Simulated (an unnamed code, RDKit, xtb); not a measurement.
**C6H15N: ranking a sample of isomers**

A sample of isomers of C6H15N is drawn. Aim: find which of them has the lowest free energy at 298.15 K, then its properties. The sample is small against all isomers, and the most stable one of this formula need not be in it.

Plan: many cheap relaxations first (GFN2-xTB), then density-functional screening, relaxation at r2SCAN-D4/def2-SVP, vibrations (at GFN2-xTB) and a final energy. The numbers are computed, not measured.

## 1. Possible bonding patterns

Isomers were taken from a list of plausible structures; this is a sample, not all of them. That gives 14 candidates.

```csv
label,SMILES,spin
c007,CNCC(C)(C)C,singlet
c024,CCN(CC)CC,singlet
c047,CCC(C)(N)CC,singlet
c120,CN[C@H](C)C(C)C,singlet
c134,CNCCC(C)C,singlet
c404,CC(C)C(C)(C)N,singlet
c500,CC(C)NC(C)C,singlet
c592,CC[C@@H](C)[C@@H](C)N,singlet
c612,CC(C)CCCN,singlet
c702,CC[C@H](C)CCN,singlet
c762,CCCNCCC,singlet
c865,CCN(C)C(C)C,singlet
c930,CC[C@@H](C)[C@H](C)N,singlet
c948,CCCCN(C)C,singlet
```

Candidates are built by distance geometry, with a force field where one applies, in up to four conformers (letters a to d).

## 2. First filter: tight binding

All 52 starts are relaxed the same way. One of them, c612a (taken from a list of plausible isomers, embedded by distance geometry and MMFF94), in full:

Input file start.xyz:

```xyz
22
c612a
C      0.191240     2.414759     0.751208
C     -0.843839     1.282627     0.919995
C     -1.729170     1.115204    -0.272176
C     -0.076951     0.002196     1.301222
C     -0.999596    -1.146350     1.680755
C     -0.207725    -2.367866     2.151203
N     -1.054283    -3.510434     2.526580
H     -0.352765     3.342707     0.513550
H      0.852616     2.194263    -0.100184
H      0.779855     2.600368     1.614299
H     -1.461399     1.565577     1.853051
H     -2.558656     0.406361    -0.062880
H     -2.196049     2.086356    -0.530841
H     -1.211373     0.775838    -1.148891
H      0.627122     0.180299     2.128784
H      0.553984    -0.303685     0.414765
H     -1.639747    -1.488330     0.865549
H     -1.677740    -0.870767     2.495835
H      0.441835    -2.054860     3.008691
H      0.479513    -2.686266     1.337228
H     -0.494363    -4.263007     2.799850
H     -1.679206    -3.756503     1.738514
```

On the command line:

```sh
xtb start.xyz --gfn 2 --opt
```

Output, shortened:

```text
* xtb version 6.7.1
[...]
          :  # basis functions                  43          :
[...]
          :  # electrons                        44          :
[...]
          :  Hamiltonian                  GFN2-xTB          :
[...]
          :  net charge                          0          :
          :  unpaired electrons                  0          :
[...]
   *** convergence criteria satisfied after 9 iterations ***
[...]
   *** GEOMETRY OPTIMIZATION CONVERGED AFTER 8 ITERATIONS ***
[...]
   *** convergence criteria satisfied after 3 iterations ***
[...]
         ::                     SUMMARY                     ::
         :::::::::::::::::::::::::::::::::::::::::::::::::::::
         :: total energy             -23.411626800522 Eh    ::
         :: gradient norm              0.000406085087 Eh/a0 ::
         :: HOMO-LUMO gap             10.844223120504 eV    ::
         ::.................................................::
         :: SCC energy               -23.743804727864 Eh    ::
         :: -> isotropic ES            0.014340177793 Eh    ::
         :: -> anisotropic ES          0.007935649933 Eh    ::
         :: -> anisotropic XC          0.017075302711 Eh    ::
         :: -> dispersion             -0.012888248984 Eh    ::
         :: repulsion energy           0.332177927342 Eh    ::
         :: add. restraining           0.000000000000 Eh    ::
         :: total charge              -0.000000000000 e     ::
         :::::::::::::::::::::::::::::::::::::::::::::::::::::
[...]
        22        2.0000           -0.3625059              -9.8643 (HOMO)
        23                          0.0360120               0.9799 (LUMO)
[...]
     #   Z          covCN         q      C6AA      α(0)
     1   6 C        3.757    -0.107    22.592     6.777
     2   6 C        3.849    -0.010    20.722     6.475
     3   6 C        3.756    -0.106    22.587     6.776
     4   6 C        3.806    -0.064    21.716     6.634
     5   6 C        3.803    -0.064    21.734     6.637
     6   6 C        3.731     0.025    20.238     6.422
     7   7 N        2.630    -0.343    28.831     7.975
     8   1 H        0.925     0.034     2.524     2.485
     9   1 H        0.925     0.035     2.522     2.483
    10   1 H        0.925     0.032     2.559     2.501
    11   1 H        0.924     0.028     2.612     2.527
    12   1 H        0.925     0.034     2.527     2.486
    13   1 H        0.925     0.034     2.536     2.490
    14   1 H        0.925     0.034     2.526     2.486
[...]
molecular dipole:
                 x           y           z       tot (Debye)
 q only:        0.061       0.012      -0.159
   full:        0.264      -0.186      -0.426       1.360
molecular quadrupole (traceless):
[...]
          | TOTAL ENERGY              -23.411626800522 Eh   |
          | GRADIENT NORM               0.000406085087 Eh/α |
          | HOMO-LUMO GAP              10.844223120504 eV   |
           -------------------------------------------------
[...]
```

## 3. The minima found

52 of the 52 relaxations converged; 1 ended on a minimum already found. 51 distinct structures remain, the lowest 22 here:

```csv
label,start,SMILES after,spin,energy (kcal/mol)
c500b,drawn,CC(C)NC(C)C,singlet,0.0
c500a,drawn,CC(C)NC(C)C,singlet,0.5
c865a,drawn,CCN(C)C(C)C,singlet,1.0
c865c,drawn,CCN(C)C(C)C,singlet,1.1
c500c,drawn,CC(C)NC(C)C,singlet,1.2
c865b,drawn,CCN(C)C(C)C,singlet,1.4
c007a,drawn,CNCC(C)(C)C,singlet,1.5
c404a,drawn,CC(C)C(C)(C)N,singlet,1.6
c500d,drawn,CC(C)NC(C)C,singlet,1.9
c948a,drawn,CCCCN(C)C,singlet,1.9
c024b,drawn,CCN(CC)CC,singlet,2.1
c120d,drawn,CN[C@H](C)C(C)C,singlet,2.1
c948b,drawn,CCCCN(C)C,singlet,2.2
c948c,drawn,CCCCN(C)C,singlet,2.4
c024a,drawn,CCN(CC)CC,singlet,2.5
c047a,drawn,CCC(C)(N)CC,singlet,2.5
c948d,drawn,CCCCN(C)C,singlet,2.6
c024d,drawn,CCN(CC)CC,singlet,2.6
c047b,drawn,CCC(C)(N)CC,singlet,2.7
c404b,drawn,CC(C)C(C)(C)N,singlet,2.7
c047d,drawn,CCC(C)(N)CC,singlet,2.8
c024c,drawn,CCN(CC)CC,singlet,2.9
```

## 4. Second filter: single points

A choice of the minima (the low ones first, few conformers of a pattern, up to a cap) and the lowest that fell apart get a single point at r2SCAN-D4/def2-SVP on the tight-binding geometry, and one at HF/STO-3G for comparison. The lowest singlets are also tried as triplets at the same geometry (label ending in t). Within 60 kcal/mol but not screened, among others: c500c, c865b, c500d, c948c, c948d, c024d, c047d, c024c, c047c, c865d and 25 more. The first, c500b:

Input file input.yaml:

```yaml
crystal:
  periodic: [false, false, false]
  atoms:
    - symbol: C
      position_ang: [-0.744922, -1.822313, -2.289794]
    - symbol: C
      position_ang: [0.081195, -1.866089, -0.999424]
    - symbol: C
      position_ang: [1.527404, -2.254256, -1.324160]
    - symbol: C
      position_ang: [-0.805345, -0.429989, 0.840168]
    - symbol: C
      position_ang: [-2.296567, -0.393974, 0.471057]
    - symbol: C
      position_ang: [-0.415693, 0.858384, 1.564310]
    - symbol: "N"
      position_ang: [0.098758, -0.603937, -0.277794]
    - symbol: H
      position_ang: [-1.775518, -1.540537, -2.089364]
    - symbol: H
      position_ang: [-0.743135, -2.796351, -2.773390]
    - symbol: H
      position_ang: [-0.316395, -1.096326, -2.979135]
    - symbol: H
      position_ang: [-0.338334, -2.627133, -0.330798]
    - symbol: H
      position_ang: [1.971950, -1.514705, -1.985460]
    - symbol: H
      position_ang: [2.113066, -2.292476, -0.410271]
    - symbol: H
      position_ang: [1.563263, -3.226409, -1.809392]
    - symbol: H
      position_ang: [0.026161, 0.176359, -0.921123]
    - symbol: H
      position_ang: [-0.634016, -1.277933, 1.515795]
    - symbol: H
      position_ang: [-2.894659, -0.186797, 1.355133]
    - symbol: H
      position_ang: [-2.618341, -1.347905, 0.059785]
    - symbol: H
      position_ang: [-2.484663, 0.387298, -0.263741]
    - symbol: H
      position_ang: [-0.969606, 0.955950, 2.494204]
    - symbol: H
      position_ang: [0.647867, 0.849805, 1.785130]
    - symbol: H
      position_ang: [-0.632207, 1.722316, 0.939155]
basis:
  gaussian: {orbitals: def2-SVP}
hamiltonian: {xc: {name: r2SCAN}, dispersion: d4}
scf: {lower_state_search: "off"}
```

On the command line:

```sh
dft run input.yaml --threads 2 --pin off --max-ram 5220MiB --events-out events.jsonl --progress --plain --runs-dir runs
```

Output, shortened:

```text
Warning: RAYON_NUM_THREADS=2 ignored (pool sized by the plan → 2); use --threads N
Functional definition: r2SCAN
  name "r2SCAN"
[...]
1990 factors; their error is unknown
[...]
mean field -7946.16360723 eV, -292.0161264627 hartree, gradient 4.0e-6 eV, S^2 0.000000; 0 other end points of the search recorded, 0 dependent functions left out
reference -7946.16362002 eV, -292.0161269325 hartree; 29, 29 occupied and 144, 144 virtual orbitals, 1990 factors
Total energy: -7946.29619415 eV, -292.0209989419 hartree
Checks for a lower state left out: stability, starts, cluster_reference, orbital_swaps, neighbouring_geometries, increment
```

Wall time 2.1 s (2 threads of Intel Xeon 6975P-C (Granite Rapids), shared host); peak memory 0.24 GiB.

Relative energies in kcal/mol, each column from its lowest structure that stays in one piece:

```csv
label,SMILES,spin,GFN2-xTB,HF/STO-3G,r2SCAN-D4/def2-SVP
c047a,CCC(C)(N)CC,singlet,2.5,0.9,0.0
c404a,CC(C)C(C)(C)N,singlet,1.6,1.5,0.0
c047b,CCC(C)(N)CC,singlet,2.7,1.1,0.3
c404b,CC(C)C(C)(C)N,singlet,2.7,2.6,0.6
c500a,CC(C)NC(C)C,singlet,0.5,0.0,4.1
c500b,CC(C)NC(C)C,singlet,0.0,1.2,5.8
c007a,CNCC(C)(C)C,singlet,1.5,2.2,6.5
c120b,CN[C@H](C)C(C)C,singlet,3.4,3.3,7.1
c120d,CN[C@H](C)C(C)C,singlet,2.1,2.6,7.6
c762c,CCCNCCC,singlet,3.3,0.6,8.3
c865a,CCN(C)C(C)C,singlet,1.0,4.5,12.1
c024a,CCN(CC)CC,singlet,2.5,4.9,12.5
c024b,CCN(CC)CC,singlet,2.1,4.5,12.7
c948b,CCCCN(C)C,singlet,2.2,4.3,12.8
c865c,CCN(C)C(C)C,singlet,1.1,5.6,13.2
c948a,CCCCN(C)C,singlet,1.9,3.3,13.6
c404at,CC(C)C(C)(C)N,triplet,–,–,145.3
c047at,CCC(C)(N)CC,triplet,–,–,146.0
```

Measured from c047a, GFN2-xTB misplaces c865c by 15 kcal/mol against r2SCAN-D4/def2-SVP, so minima dropped on its energies alone could hide the lowest isomer.

## 5. Relaxing the best candidates

7 candidates are relaxed at r2SCAN-D4/def2-SVP (chosen among the lowest in one piece, one conformer a pattern). The first, c047a:

Input file input.yaml:

```yaml
crystal:
  periodic: [false, false, false]
  atoms:
    - symbol: C
      position_ang: [-0.648403, 1.134387, -1.556345]
    - symbol: C
      position_ang: [0.165793, 1.318135, -0.282011]
    - symbol: C
      position_ang: [-0.425283, 0.677022, 0.986334]
    - symbol: C
      position_ang: [-1.742868, 1.370728, 1.376004]
    - symbol: C
      position_ang: [-0.688622, -0.830191, 0.824986]
    - symbol: C
      position_ang: [0.554049, -1.631587, 0.455842]
    - symbol: N
      position_ang: [0.589612, 0.833953, 2.027953]
    - symbol: H
      position_ang: [-1.643697, 1.559300, -1.453089]
    - symbol: H
      position_ang: [-0.745438, 0.083775, -1.815765]
    - symbol: H
      position_ang: [-0.151083, 1.640065, -2.381499]
    - symbol: H
      position_ang: [0.281556, 2.388970, -0.091790]
    - symbol: H
      position_ang: [1.165644, 0.907255, -0.424468]
    - symbol: H
      position_ang: [-2.099126, 0.987554, 2.331732]
    - symbol: H
      position_ang: [-2.515928, 1.193650, 0.633518]
    - symbol: H
      position_ang: [-1.593499, 2.445603, 1.471387]
    - symbol: H
      position_ang: [0.252549, 0.451616, 2.905554]
    - symbol: H
      position_ang: [0.791204, 1.817155, 2.175778]
    - symbol: H
      position_ang: [-1.468527, -0.982901, 0.078136]
    - symbol: H
      position_ang: [-1.074224, -1.202338, 1.778296]
    - symbol: H
      position_ang: [0.347213, -2.697274, 0.533380]
    - symbol: H
      position_ang: [1.366375, -1.379443, 1.131592]
    - symbol: H
      position_ang: [0.870082, -1.420226, -0.561871]
basis:
  gaussian: {orbitals: def2-SVP}
relax: {f_tol: 0.006}
hamiltonian: {xc: {name: r2SCAN}, dispersion: d4}
scf: {lower_state_search: "off"}
```

On the command line:

```sh
dft run input.yaml --threads 2 --pin off --max-ram 5220MiB --events-out events.jsonl --progress --plain --runs-dir runs
```

Output:

```text
Warning: RAYON_NUM_THREADS=2 ignored (pool sized by the plan → 2); use --threads N
The last accepted step is kept in runs//last_step.txt (removed where the run ends without a failure and the disk answers)
[... 2 set-up lines as earlier in the session ...]
  parameter k0 = 0.174
  parameter k1 = 0.065
  parameter a1 = 4.9479
  exchange = r2scan_x(k0 = k0, k1 = k1, a1 = a1)
  correlation = r2scan_c
these checks for a lower state are left out or cut short: stability, starts, cluster_reference, orbital_swaps, neighbouring_geometries, increment
1990 factors; their error is unknown
mean field evaluation 1: about -7928.8016 eV, gradient 8.5e1 eV
mean field evaluation 2: about -7913.1330 eV, gradient 1.1e2 eV
mean field evaluation 4: about -7946.4201 eV, gradient 5.6e0 eV
mean field evaluation 8: about -7946.5010 eV, gradient 1.2e-1 eV
mean field evaluation 16: about -7946.4038 eV, gradient 7.9e-4 eV
mean field -7946.40374825 eV, -292.0249514824 hartree, gradient 3.0e-6 eV, S^2 0.000000; 0 other end points of the search recorded, 0 dependent functions left out
the calculation of the forces begins
reference -7946.40376043 eV, -292.0249519299 hartree; 29, 29 occupied and 144, 144 virtual orbitals, 1990 factors
relax step   1: F+E_penalty+E_count = -7946.54688806 eV  Δ(F+E_penalty+E_count) = +0.000e0 eV  max|allowed force component| = 6.951e-1 eV/Å  Δτ_max = 0.0000 Å  (19 SCF iters, accepted)
these checks for a lower state are left out or cut short: stability, starts, cluster_reference, orbital_swaps, neighbouring_geometries, increment
1990 factors; their error is unknown
mean field -7946.46315312 eV, -292.0271345709 hartree, gradient 1.8e-6 eV, S^2 0.000000; 0 other end points of the search recorded, 0 dependent functions left out
the calculation of the forces begins
reference -7946.46316538 eV, -292.0271350214 hartree; 29, 29 occupied and 144, 144 virtual orbitals, 1990 factors
relax step   2: F+E_penalty+E_count = -7946.60581482 eV  Δ(F+E_penalty+E_count) = -5.893e-2 eV  max|allowed force component| = 2.182e-1 eV/Å  Δτ_max = 0.0629 Å  (19 SCF iters, accepted)
these checks for a lower state are left out or cut short: stability, starts, cluster_reference, orbital_swaps, neighbouring_geometries, increment
1990 factors; their error is unknown
mean field evaluation 32: about -7946.5489 eV, gradient 1.7e0 eV
mean field -7946.47029631 eV, -292.0273970782 hartree, gradient 1.8e-6 eV, S^2 0.000000; 0 other end points of the search recorded, 0 dependent functions left out
the calculation of the forces begins
reference -7946.47030860 eV, -292.0273975299 hartree; 29, 29 occupied and 144, 144 virtual orbitals, 1990 factors
relax step   3: F+E_penalty+E_count = -7946.61294163 eV  Δ(F+E_penalty+E_count) = -7.127e-3 eV  max|allowed force component| = 7.361e-2 eV/Å  Δτ_max = 0.0355 Å  (20 SCF iters, accepted)
[... 5 lines left out ...]
relax step   4: F+E_penalty+E_count = -7946.61218635 eV  Δ(F+E_penalty+E_count) = +7.553e-4 eV  max|allowed force component| = 2.911e-1 eV/Å  Δτ_max = 0.0297 Å  (20 SCF iters, rejected (line search))
[... 5 lines left out ...]
relax step   5: F+E_penalty+E_count = -7946.61395146 eV  Δ(F+E_penalty+E_count) = -1.010e-3 eV  max|allowed force component| = 3.754e-2 eV/Å  Δτ_max = 0.0149 Å  (20 SCF iters, accepted)
[... 5 lines left out ...]
relax step   6: F+E_penalty+E_count = -7946.61415825 eV  Δ(F+E_penalty+E_count) = -2.068e-4 eV  max|allowed force component| = 2.151e-2 eV/Å  Δτ_max = 0.0143 Å  (20 SCF iters, accepted)
these checks for a lower state are left out or cut short: stability, starts, cluster_reference, orbital_swaps, neighbouring_geometries, increment
1990 factors; their error is unknown
mean field evaluation 64: about -7946.4715 eV, gradient 3.0e-3 eV
mean field -7946.47150433 eV, -292.0274414724 hartree, gradient 1.8e-6 eV, S^2 0.000000; 0 other end points of the search recorded, 0 dependent functions left out
the calculation of the forces begins
reference -7946.47151662 eV, -292.0274419239 hartree; 29, 29 occupied and 144, 144 virtual orbitals, 1990 factors
relax step   7: F+E_penalty+E_count = -7946.61419106 eV  Δ(F+E_penalty+E_count) = -3.281e-5 eV  max|allowed force component| = 1.191e-3 eV/Å  Δτ_max = 0.0038 Å  (21 SCF iters, accepted)
Total energy: -7946.61420335 eV, -292.0326855644 hartree
Atom 0 at    -0.636363     1.129757    -1.551426 Å, force    -0.000242     0.000084     0.001066 eV/Å
Atom 1 at     0.173709     1.307861    -0.273458 Å, force    -0.000451    -0.000135    -0.000226 eV/Å
Atom 2 at    -0.420950     0.681231     1.003784 Å, force    -0.000042     0.001191     0.000548 eV/Å
Atom 3 at    -1.748634     1.364075     1.371721 Å, force     0.000577     0.000074     0.000306 eV/Å
Atom 4 at    -0.667289    -0.834204     0.846476 Å, force    -0.000082    -0.000080     0.000473 eV/Å
Atom 5 at     0.548755    -1.646924     0.419886 Å, force    -0.000013     0.000175    -0.000264 eV/Å
Atom 6 at     0.590761     0.858889     2.055780 Å, force     0.000698    -0.000780     0.000852 eV/Å
Atom 7 at    -1.646353     1.561946    -1.467638 Å, force    -0.000183    -0.000087    -0.000444 eV/Å
Atom 8 at    -0.750576     0.067063    -1.819458 Å, force     0.000028    -0.000181    -0.000104 eV/Å
Atom 9 at    -0.138805     1.627246    -2.398525 Å, force     0.000315     0.000020    -0.000316 eV/Å
Atom 10 at     0.316547     2.388117    -0.077919 Å, force     0.000186     0.000161    -0.000241 eV/Å
Atom 11 at     1.187515     0.893875    -0.405988 Å, force    -0.000039    -0.000231     0.000760 eV/Å
Atom 12 at    -2.142976     0.949105     2.314863 Å, force     0.000005    -0.000081    -0.000488 eV/Å
Atom 13 at    -2.524792     1.223980     0.601500 Å, force    -0.000698    -0.000050    -0.000444 eV/Å
Atom 14 at    -1.602247     2.448534     1.513657 Å, force     0.000400    -0.000275     0.000117 eV/Å
Atom 15 at     0.201663     0.556435     2.951457 Å, force    -0.000415    -0.000341     0.000160 eV/Å
Atom 16 at     0.790272     1.855139     2.166045 Å, force     0.000085     0.000778    -0.000724 eV/Å
Atom 17 at    -1.502235    -0.988553     0.140329 Å, force    -0.000165    -0.000428     0.000059 eV/Å
Atom 18 at    -1.035687    -1.206985     1.821423 Å, force     0.000167    -0.000006    -0.000321 eV/Å
Atom 19 at     0.339015    -2.726928     0.468779 Å, force     0.000069     0.000098     0.000001 eV/Å
Atom 20 at     1.403471    -1.425903     1.076699 Å, force    -0.000334     0.000446    -0.000303 eV/Å
Atom 21 at     0.852579    -1.418548    -0.614331 Å, force     0.000136    -0.000350    -0.000468 eV/Å
Dipole moment:    -0.174894     0.148743     0.082429 e Å
Checks for a lower state left out: stability, starts, cluster_reference, orbital_swaps, neighbouring_geometries, increment
```

Wall time 20 s (2 threads of Intel Xeon 6975P-C (Granite Rapids), shared host); peak memory 0.26 GiB.

Energy change by step (eV): 0.0000, -0.0589, -0.0661, -0.0653, -0.0671, -0.0673, -0.0673.

After the run. Some bond lengths: C1–C2 1.524 Å, C2–C3 1.542 Å, C3–C4 1.538 Å, C3–C5 1.543 Å, C5–C6 1.524 Å, C3–N7 1.470 Å, C1–H8 1.102 Å, C1–H9 1.102 Å, C1–H10 1.101 Å, C2–H11 1.107 Å, C2–H12 1.103 Å, C4–H13 1.103 Å, C4–H14 1.102 Å, C4–H15 1.103 Å, N7–H16 1.022 Å, N7–H17 1.022 Å. Some angles: C1–C2–C3 116.2°, C2–C3–C4 110.5°, C2–C3–C5 112.1°, C2–C3–N7 106.2°, C4–C3–C5 108.8°, C4–C3–N7 111.7°, C5–C3–N7 107.5°, C3–C5–C6 115.1°, C1–C2–H11 109.3°, C1–C2–H12 110.1°.

## 6. After refinement

```csv
label,spin,r2SCAN-D4/def2-SVP (kcal/mol),"r2SCAN-D4/def2-SVP, relaxed (kcal/mol)",time
c404a,singlet,0.0,0.0,23 s
c047a,singlet,0.0,0.1,20 s
c500a,singlet,4.1,4.1,22 s
c007a,singlet,6.5,6.7,19 s
c120b,singlet,7.1,7.2,35 s
c762c,singlet,8.3,8.4,23 s
c865a,singlet,12.1,12.1,23 s
```

c404a: Some bond lengths: C1–C2 1.530 Å, C2–C3 1.530 Å, C2–C4 1.559 Å, C4–C5 1.531 Å, C4–C6 1.539 Å, C4–N7 1.471 Å, C1–H8 1.103 Å, C1–H9 1.102 Å, C1–H10 1.100 Å, C2–H11 1.110 Å, C3–H12 1.102 Å, C3–H13 1.103 Å, C3–H14 1.099 Å, C5–H15 1.103 Å, C5–H16 1.100 Å, C5–H17 1.101 Å. Some angles: C1–C2–C3 110.4°, C1–C2–C4 114.0°, C3–C2–C4 112.5°, C2–C4–C5 112.2°, C2–C4–C6 110.5°, C2–C4–N7 106.6°, C5–C4–C6 109.2°, C5–C4–N7 107.1°, C6–C4–N7 111.2°, C1–C2–H11 107.2°.

c047a: Some bond lengths: C1–C2 1.524 Å, C2–C3 1.542 Å, C3–C4 1.538 Å, C3–C5 1.543 Å, C5–C6 1.524 Å, C3–N7 1.470 Å, C1–H8 1.102 Å, C1–H9 1.102 Å, C1–H10 1.101 Å, C2–H11 1.107 Å, C2–H12 1.103 Å, C4–H13 1.103 Å, C4–H14 1.102 Å, C4–H15 1.103 Å, N7–H16 1.022 Å, N7–H17 1.022 Å. Some angles: C1–C2–C3 116.2°, C2–C3–C4 110.5°, C2–C3–C5 112.1°, C2–C3–N7 106.2°, C4–C3–C5 108.8°, C4–C3–N7 111.7°, C5–C3–N7 107.5°, C3–C5–C6 115.1°, C1–C2–H11 109.3°, C1–C2–H12 110.1°.

c500a: Some bond lengths: C1–C2 1.526 Å, C2–C3 1.534 Å, C4–C5 1.525 Å, C4–C6 1.526 Å, C2–N7 1.462 Å, C4–N7 1.461 Å, C1–H8 1.105 Å, C1–H9 1.101 Å, C1–H10 1.100 Å, C2–H11 1.106 Å, C3–H12 1.104 Å, C3–H13 1.101 Å, C3–H14 1.102 Å, N7–H15 1.022 Å, C4–H16 1.117 Å, C5–H17 1.101 Å. Some angles: C1–C2–C3 111.1°, C1–C2–N7 108.1°, C3–C2–N7 114.7°, C5–C4–C6 110.9°, C5–C4–N7 108.0°, C6–C4–N7 110.7°, C2–N7–C4 118.2°, C1–C2–H11 107.5°, C3–C2–H11 108.0°, N7–C2–H11 107.1°.

c007a: Some bond lengths: C2–C3 1.541 Å, C3–C4 1.533 Å, C3–C5 1.535 Å, C3–C6 1.533 Å, C1–N7 1.447 Å, C2–N7 1.449 Å, C1–H8 1.115 Å, C1–H9 1.103 Å, C1–H10 1.101 Å, N7–H11 1.019 Å, C2–H12 1.119 Å, C2–H13 1.107 Å, C4–H14 1.103 Å, C4–H15 1.102 Å, C4–H16 1.103 Å, C5–H17 1.102 Å. Some angles: C2–C3–C4 108.1°, C2–C3–C5 110.2°, C2–C3–C6 109.7°, C4–C3–C5 109.2°, C4–C3–C6 109.9°, C5–C3–C6 109.7°, C3–C2–N7 113.4°, C1–N7–C2 113.4°, C3–C2–H12 108.6°, C3–C2–H13 108.3°.

[end of part 1 of 2]
